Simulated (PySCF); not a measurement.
# C2H4AlClS2: the cost of one run

Programs: PySCF 2.14.0, with density-fitted response routines of our own. Each step states its level of theory. These are calculated values for one molecule in the gas phase, unless marked as measured. Atoms count from 0, in the outputs and in this text.

**1. Starting geometry**

10 atoms, charge 0, multiplicity 1; geometry from: GFN2-xTB.

Bonds of the start (Å): Cl0–Al1 2.01, Al1–S2 2.21, S2–C3 1.84, C3–C4 1.52, C4–S5 1.84, S5–Al1 2.21, C3–H6 1.09, C3–H7 1.09, C4–H8 1.09, C4–H9 1.09.

**2. Ultraviolet spectrum: CAM-B3LYP/def2-SVPD**

Job settings and geometry (Å):

```
{"job": {"kind": "uv", "xc": "CAM-B3LYP", "basis": "def2-SVPD", "nstates": 8, "ntriplets": 3}, "charge": 0, "multiplicity": 1}
Cl     3.730532     0.723423     1.159763
Al     1.843093     0.351010     0.571833
S      0.767920    -1.578074     0.495508
C     -0.858156    -0.755326     0.211143
C     -0.792448     0.438311    -0.729607
S      0.331556     1.785439    -0.161748
H     -1.259924    -0.462025     1.181014
H     -1.503057    -1.519765    -0.224019
H     -0.469532     0.129101    -1.723612
H     -1.781102     0.892560    -0.802803
```

Level: TDDFT CAM-B3LYP/def2-SVPD, vertical, gas phase, core orbitals frozen in the response.

The run is started by

```bash
$ OMP_NUM_THREADS=1 python probes_run.py task.json out
```

The driver reads the jobs from task.json and runs them one after another.

Q: Estimate the wall time and peak memory of this job on 1 thread of Arm Neoverse V1, shared host.

About 31 s, with a peak of 0.75 GiB.
